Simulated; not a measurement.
PtSe:

```xyz
2
Lattice="3.7019 0.0000 0.0000 -1.8509 3.2059 0.0000 0.0000 0.0000 3.6128" Properties=species:S:1:pos:R:3 pbc="T T T"
Pt    0.0000    0.0000    0.0000
Se    1.8509    1.0686    1.8064
```

The cell comes from a database or a generator and needn't be the stable form of this composition.

* Program: an electronic-structure code
* Task: relaxation of cell and atoms
* Functional: HSEsol
* Potentials or basis: built-in PAW
* Cutoff: 420 eV (not typed: the program's choice for these potentials)
* k mesh: 4 × 4 × 4
* Occupations: fermi-dirac, width 0.05 eV
* Spin: no spin polarisation

At the start: volume 21.44 Å³/atom.

Problem. How do energy, volume and symmetry change on relaxing?

Solution. It ends after 8 steps and the volume is 18.15 Å³/atom (-15.4 %); space group P-6m2 (No. 187, to 0.05 Å).

Step by step:
```tsv
step	energy change (eV)	largest force (eV/Å)	volume (Å³)
1	0.0000	0.0000	42.88
2	-0.4485	0.0000	37.94
3	-0.5118	0.0000	34.71
4	-0.5538	0.0000	35.72
5	-0.5636	0.0000	36.10
6	-0.5676	0.0000	36.33
7	-0.5680	0.0000	36.29
8	-0.5665	0.0000	36.29
```

Final structure:
```
CELL_PARAMETERS angstrom
3.70003 0.00000 0.00000
-1.85001 3.20432 0.00000
0.00000 0.00000 3.06105
ATOMIC_POSITIONS crystal
Pt 0.00000 0.00000 0.00000
Se 0.66667 0.33333 0.50000
```

Caveat: the k mesh is coarse (spacing up to 0.49 Å⁻¹), so the values aren't converged, least of all with exact exchange; the volume moved by over 15 %; the plane-wave basis is chosen anew once the cell has moved, so the energies of steps on either side of that aren't comparable; the PAW data sets come from PBE, with cores solved anew for the run's functional, which leaves a small shift of forces and pressure.

The HSEsol cell relaxation behind this (2 atoms in its input) took 36 s (wall time) on one NVIDIA H100 GPU, with 2 threads of AMD EPYC 7R13 (Zen 3). The host was shared, so the time is rough. The program was a development build.
